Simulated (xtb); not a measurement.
**C2H6BNO (SMILES [H]/N=C(\C)BO), step by step**

We compute a geometry optimisation (singlet C2H6BNO, GFN1-xTB), then a structure relaxation (singlet C2H2FN, GFN1-xTB), then a geometry optimisation (singlet C4H8BFN2O, GFN1-xTB) of C2H6BNO and its partners. 

Program for the calculation: xtb 6.7.1.

1 further run of the same task is left out (it didn't finish).

## (1) The molecule

The species is C2H6BNO (11 atoms), meant as a singlet with charge 0. As SMILES, `[H]/N=C(\C)BO`. Geometry: relaxed at GFN2-xTB. This is one conformer, not always the lowest. The run starts from this shape.

Bond lengths: C1–C2 1.516 Å, C2–N3 1.264 Å, C2–B4 1.598 Å, B4–O5 1.326 Å, C1–H6 1.090 Å, C1–H7 1.091 Å, C1–H8 1.090 Å, N3–H9 1.024 Å, B4–H10 1.169 Å, O5–H11 0.960 Å. Some angles: C1–C2–N3 123.4°, C1–C2–B4 118.0°, N3–C2–B4 118.6°, C2–B4–O5 122.3°, C2–C1–H6 110.3°, C2–C1–H7 109.6°, C2–C1–H8 111.3°, C2–N3–H9 115.4°, C2–B4–H10 120.8°, O5–B4–H10 116.9°.

## (2) A structure relaxation at GFN1-xTB (run 1)

start.xyz

```xyz
11
C2H6BNO
C     -1.080140    -0.054900     0.523590
C      0.431670    -0.094770     0.417660
N      1.190910    -0.339280     1.397810
B      1.092200     0.177260    -1.011740
O      0.364790     0.387360    -2.100920
H     -1.459420     0.898130     0.154170
H     -1.510980    -0.854920    -0.079930
H     -1.408510    -0.185200     1.554880
H      0.716580    -0.507690     2.289160
H      2.253450     0.203100    -1.139150
H     -0.590540     0.370900    -2.005530
```

Launch:

```sh
$ xtb start.xyz --gfn1 -c 0 -o tight --parallel 1 | tee run.log
```

The log of the run:

```text
* xtb version 6.7.1
[...]
[WARNING] Please study the warnings concerning your input carefully
-1- prog_main_parseArguments: The use of '--gfn1' is discouraged, please use '--gfn 1' next time
########################################################################
[...]
          :  # basis functions                  32          :
[...]
          :  # electrons                        28          :
[...]
          :  Hamiltonian                  GFN1-xTB          :
[...]
          :  net charge                          0          :
          :  unpaired electrons                  0          :
[...]
   *** convergence criteria satisfied after 10 iterations ***
[...]
   *** GEOMETRY OPTIMIZATION CONVERGED AFTER 12 ITERATIONS ***
[...]
   *** convergence criteria satisfied after 3 iterations ***
[...]
         ::                     SUMMARY                     ::
         :::::::::::::::::::::::::::::::::::::::::::::::::::::
         :: total energy             -16.773552137320 Eh    ::
         :: gradient norm              0.000076614131 Eh/a0 ::
         :: HOMO-LUMO gap              3.210825286655 eV    ::
         ::.................................................::
         :: SCC energy               -16.956698236566 Eh    ::
         :: -> electrostatic           0.053418943752 Eh    ::
         :: repulsion energy           0.186385442223 Eh    ::
         :: dispersion energy         -0.003239342976 Eh    ::
         :: halogen bond corr.         0.000000000000 Eh    ::
         :: add. restraining           0.000000000000 Eh    ::
         :: total charge              -0.000000000000 e     ::
         :::::::::::::::::::::::::::::::::::::::::::::::::::::
[...]
        14        2.0000           -0.4123561             -11.2208 (HOMO)
        15                         -0.2943605              -8.0100 (LUMO)
[...]
          | TOTAL ENERGY              -16.773552137320 Eh   |
          | GRADIENT NORM               0.000076614131 Eh/α |
          | HOMO-LUMO GAP               3.210825286655 eV   |
           -------------------------------------------------
[...]
```

Standard error:

```text
normal termination of xtb
```

It also wrote xtbopt.xyz:

```text
11
 energy: -16.773552137320 gnorm: 0.000076614131 xtb: 6.7.1
C           -1.07156745162992       -0.07124206194136        0.53066273922788
C            0.43897562270047       -0.09040675682577        0.40630190904583
N            1.18707304458055       -0.30292778418932        1.41143090211165
B            1.09831679007135        0.15917562120612       -1.00456866764206
O            0.35331773691719        0.39416640161833       -2.10619381941825
H           -1.45572479884524        0.89769243521237        0.20621550890424
H           -1.50377715646046       -0.83789265397460       -0.11519124751769
H           -1.39334488152782       -0.25244962518497        1.55682772716916
H            0.67875714640490       -0.45515184896033        2.28911442266511
H            2.27200451417939        0.15041198253966       -1.15274034056117
H           -0.60402056639041        0.40861429049988       -2.02185913398469
```

Wall time 0.15 s (1 thread of Intel Xeon Platinum 8259CL at 2.50GHz (Skylake/Cascade Lake), shared host).

Steps, from the record of the run:

```
step  energy from the first frame kept (eV)
   0                                 0.0000
   1                                -0.0209
   2                                -0.0249
   3                                -0.0251
   4                                -0.0253
   5                                -0.0254
   6                                -0.0254
   7                                -0.0255
   8                                -0.0256
   9                                -0.0256
  10                                -0.0257
  11                                -0.0257
```

After the run. Bond lengths: C1–C2 1.516 Å, C2–N3 1.271 Å, C2–B4 1.577 Å, B4–O5 1.350 Å, C1–H6 1.092 Å, C1–H7 1.092 Å, C1–H8 1.091 Å, N3–H9 1.026 Å, B4–H10 1.183 Å, O5–H11 0.961 Å. Some angles: C1–C2–N3 121.6°, C1–C2–B4 119.2°, N3–C2–B4 119.2°, C2–B4–O5 121.8°, C2–C1–H6 109.7°, C2–C1–H7 109.7°, C2–C1–H8 111.7°, C2–N3–H9 114.2°, C2–B4–H10 121.7°, O5–B4–H10 116.5°.

## (3) C2H2FN: a geometry optimisation at GFN1-xTB (run 2)

.CHRG

```
0
```

.UHF

```
0
```

geom.xyz

```xyz
6

F     -1.55815    -0.03495    -0.62584
C     -0.20517     0.11325    -0.52538
C      0.42031    -0.06879     0.75982
N      0.56624    -1.03585    -0.03436
H      0.16889     0.74456    -1.31917
H      0.60788     0.28178     1.74493
```

Launch:

```sh
$ xtb geom.xyz --gfn 1 --opt tight > out.txt 2> xtb.err
```

The log of the run:

```text
* xtb version 6.7.1
[...]
          :  # basis functions                  20          :
[...]
          :  # electrons                        22          :
[...]
          :  Hamiltonian                  GFN1-xTB          :
[...]
          :  net charge                          0          :
          :  unpaired electrons                  0          :
[...]
   *** convergence criteria satisfied after 9 iterations ***
[...]
   *** GEOMETRY OPTIMIZATION CONVERGED AFTER 7 ITERATIONS ***
[...]
   *** convergence criteria satisfied after 3 iterations ***
[...]
         ::                     SUMMARY                     ::
         :::::::::::::::::::::::::::::::::::::::::::::::::::::
         :: total energy             -13.546408208133 Eh    ::
         :: gradient norm              0.000157958128 Eh/a0 ::
         :: HOMO-LUMO gap              3.977941407637 eV    ::
         ::.................................................::
         :: SCC energy               -13.665504741460 Eh    ::
         :: -> electrostatic           0.035244590336 Eh    ::
         :: repulsion energy           0.120249180171 Eh    ::
         :: dispersion energy         -0.001152646844 Eh    ::
         :: halogen bond corr.         0.000000000000 Eh    ::
         :: add. restraining           0.000000000000 Eh    ::
         :: total charge              -0.000000000000 e     ::
         :::::::::::::::::::::::::::::::::::::::::::::::::::::
[...]
        11        2.0000           -0.4507045             -12.2643 (HOMO)
        12                         -0.3045179              -8.2864 (LUMO)
[...]
     #   Z sym  total        # sym  WBO       # sym  WBO       # sym  WBO
 ---------------------------------------------------------------------------
     1   9 F    1.019 --     2 C    0.902
     2   6 C    3.809 --     3 C    0.979     5 H    0.962     4 N    0.949
                             1 F    0.902
     3   6 C    3.920 --     4 N    1.930     2 C    0.979     6 H    0.966
     4   7 N    2.965 --     3 C    1.930     2 C    0.949
     5   1 H    1.019 --     2 C    0.962
     6   1 H    1.001 --     3 C    0.966
 ---------------------------------------------------------------------------
[...]
          | TOTAL ENERGY              -13.546408208133 Eh   |
          | GRADIENT NORM               0.000157958128 Eh/α |
          | HOMO-LUMO GAP               3.977941407637 eV   |
           -------------------------------------------------
[...]
```

Standard error:

```text
normal termination of xtb
```

It also wrote xtbopt.xyz:

```text
6
 energy: -13.546408208133 gnorm: 0.000157958128 xtb: 6.7.1
F           -1.54710197737416       -0.05070981011294       -0.62606529895735
C           -0.20496831588651        0.13081597628346       -0.52067208204502
C            0.40869163826747       -0.05261130845556        0.76212890002444
N            0.55095511521941       -1.01982396466712       -0.03722556247699
H            0.17099429810706        0.73146394072544       -1.33990361114465
H            0.62142924166672        0.26086516622672        1.76173765459956
```

Run time: 0.063 s. Hardware: 1 thread of Intel Xeon Platinum 8259CL at 2.50GHz (Skylake/Cascade Lake), shared host.

The path in brief:

```
step  energy from the first frame kept (eV)
   0                                 0.0000
   1                                -0.0107
   2                                -0.0122
   3                                -0.0127
   4                                -0.0130
   5                                -0.0131
   6                                -0.0131
```

After the run. Bond lengths: F1–C2 1.358 Å, C2–C3 1.434 Å, C2–N4 1.459 Å, C3–N4 1.263 Å, C2–H5 1.083 Å, C3–H6 1.069 Å. Angles: F1–C2–C3 118.4°, F1–C2–N4 115.6°, C3–C2–N4 51.8°, C2–C3–N4 65.2°, C2–N4–C3 63.1°, F1–C2–H5 111.0°, C3–C2–H5 126.8°, N4–C2–H5 120.5°, C2–C3–H6 152.2°, N4–C3–H6 142.6°.

## (4) C4H8BFN2O: a structure relaxation at GFN1-xTB (run 3)

struc.xyz

```xyz
17
C4H8BFN2O
C     -1.080140    -0.054900     0.523590
C      0.431670    -0.094770     0.417660
N      1.190910    -0.339280     1.397810
B      1.092200     0.177260    -1.011740
O      0.364790     0.387360    -2.100920
H     -1.459420     0.898130     0.154170
H     -1.510980    -0.854920    -0.079930
H     -1.408510    -0.185200     1.554880
H      0.716580    -0.507690     2.289160
H      2.253450     0.203100    -1.139150
H     -0.590540     0.370900    -2.005530
F     -2.052710     4.449140    -1.860520
C     -2.889430     3.409980    -1.573040
C     -3.161920     3.098550    -0.192870
N     -4.091990     3.708380    -0.784740
H     -2.913190     2.702720    -2.390230
H     -2.836580     2.704850     0.738620
```

Launch:

```sh
$ xtb -o tight --gfn 1 -- struc.xyz > struc.out 2> xtb.err
```

The log of the run:

```text
* xtb version 6.7.1
[...]
          :  # basis functions                  52          :
[...]
          :  # electrons                        50          :
[...]
          :  Hamiltonian                  GFN1-xTB          :
[...]
          :  net charge                          0          :
          :  unpaired electrons                  0          :
[...]
   *** convergence criteria satisfied after 11 iterations ***
[...]
   *** GEOMETRY OPTIMIZATION CONVERGED AFTER 140 ITERATIONS ***
[...]
   *** convergence criteria satisfied after 3 iterations ***
[...]
         ::                     SUMMARY                     ::
         :::::::::::::::::::::::::::::::::::::::::::::::::::::
         :: total energy             -30.331741125571 Eh    ::
         :: gradient norm              0.000279795990 Eh/a0 ::
         :: HOMO-LUMO gap              2.678945180301 eV    ::
         ::.................................................::
         :: SCC energy               -30.630083514589 Eh    ::
         :: -> electrostatic           0.088741148960 Eh    ::
         :: repulsion energy           0.304640978080 Eh    ::
         :: dispersion energy         -0.006298589063 Eh    ::
         :: halogen bond corr.         0.000000000000 Eh    ::
         :: add. restraining           0.000000000000 Eh    ::
         :: total charge               0.000000000000 e     ::
         :::::::::::::::::::::::::::::::::::::::::::::::::::::
[...]
        25        2.0000           -0.4101621             -11.1611 (HOMO)
        26                         -0.3117126              -8.4821 (LUMO)
[...]
          | TOTAL ENERGY              -30.331741125571 Eh   |
          | GRADIENT NORM               0.000279795990 Eh/α |
          | HOMO-LUMO GAP               2.678945180301 eV   |
           -------------------------------------------------
[...]
```

Standard error:

```text
normal termination of xtb
```

It also wrote xtbopt.xyz:

```text
17
 energy: -30.331741125571 gnorm: 0.000279795990 xtb: 6.7.1
C            0.01889942272630       -1.01557083076860        1.03435457163255
C           -0.05349973880266        0.28199800140711        0.25809263925639
N           -0.38399208417366        1.36985517667731        0.82817888554225
B            0.37166658362110        0.22109918485370       -1.26912974272526
O           -0.34143332806421        0.76563127404355       -2.25890134946705
H           -0.59872666612365       -1.77198923937230        0.54788450606475
H            1.04748682883871       -1.37945130463859        1.04171513549948
H           -0.31973521765052       -0.88738740571484        2.06331634448315
H           -0.58280426968263        1.26111289657282        1.82821581226160
H            1.36811286948763       -0.35146290809673       -1.57567839028661
H           -1.16194183887109        1.25371577170193       -2.04036715240766
F           -4.55179920398846        3.31288013709229       -0.98396839963760
C           -3.30293073508325        3.60554541153918       -1.42323669736057
C           -2.18531576472985        3.23326078431145       -0.60391507856553
N           -2.41083197365540        2.46241884280275       -1.57872030518858
H           -3.32612243481582        4.38929317211994       -2.17077732567506
H           -1.53284244903508        3.32266103547331        0.24015654657457
```

It took 2.8 s on 1 thread of Intel Xeon Platinum 8259CL at 2.50GHz (Skylake/Cascade Lake), shared host.

Step by step:

```
step  energy from the first frame kept (eV)
   0                                 0.0000
   6                                -0.0450
  12                                -0.0506
  18                                -0.0529
  24                                -0.0566
  30                                -0.0614
  36                                -0.0910
  42                                -0.1310
  48                                -0.1542
  54                                -0.1910
  60                                -0.2343
  66                                -0.2559
  72                                -0.2639
  78                                -0.2661
  84                                -0.2709
  90                                -0.2940
  96                                -0.3046
 102                                -0.3309
 108                                -0.3563
 114                                -0.3658
 120                                -0.3681
 126                                -0.3702
 132                                -0.3709
 138                                -0.3713
 139                                -0.3713
```

After the run. Bond lengths: C1–C2 1.514 Å, C2–N3 1.272 Å, C2–B4 1.586 Å, B4–O5 1.336 Å, F12–C13 1.356 Å, C13–C14 1.435 Å, C13–N15 1.458 Å, C14–N15 1.263 Å, C1–H6 1.091 Å, C1–H7 1.091 Å, C1–H8 1.091 Å, N3–H9 1.025 Å, B4–H10 1.189 Å, O5–H11 0.979 Å, C13–H16 1.083 Å, C14–H17 1.071 Å. Some angles: C1–C2–N3 121.0°, C1–C2–B4 116.6°, N3–C2–B4 122.3°, C2–B4–O5 123.7°, F12–C13–C14 118.5°, F12–C13–N15 115.4°, C14–C13–N15 51.8°, C13–C14–N15 65.1°, C13–N15–C14 63.2°, C2–C1–H6 109.8°.

## (5) Summary of results

```
                                quantity          value
run 1, GFN1-xTB: total energy at the end   -16.77355 Eh
          run 1, GFN1-xTB: dipole moment         4.61 D
            run 1, GFN1-xTB: HOMO energy      -11.22 eV
            run 1, GFN1-xTB: LUMO energy       -8.01 eV
          run 1, GFN1-xTB: HOMO–LUMO gap        3.21 eV
      run 1, GFN1-xTB: dispersion energy   -8.50 kJ/mol
         C2H2FN: total energy at the end   -13.54641 Eh
                   C2H2FN: dipole moment         3.14 D
                     C2H2FN: HOMO energy      -12.26 eV
                     C2H2FN: LUMO energy       -8.29 eV
                   C2H2FN: HOMO–LUMO gap        3.98 eV
               C2H2FN: dispersion energy   -3.03 kJ/mol
      C4H8BFN2O: total energy at the end   -30.33174 Eh
                C4H8BFN2O: dipole moment         3.27 D
                  C4H8BFN2O: HOMO energy      -11.16 eV
                  C4H8BFN2O: LUMO energy       -8.48 eV
                C4H8BFN2O: HOMO–LUMO gap        2.68 eV
            C4H8BFN2O: dispersion energy  -16.54 kJ/mol
```

The optimisation (run 1, GFN1-xTB) took 12 steps and changed the energy by -0.026 eV. The optimisation (C2H2FN) took 7 steps and changed the energy by -0.013 eV. Mulliken charges (C2H2FN) run from -0.28 on F1 to +0.30 on C2. The optimisation (C4H8BFN2O) took 140 steps and changed the energy by -0.371 eV. Mulliken charges (C4H8BFN2O) run from -0.54 on O5 to +0.37 on B4.
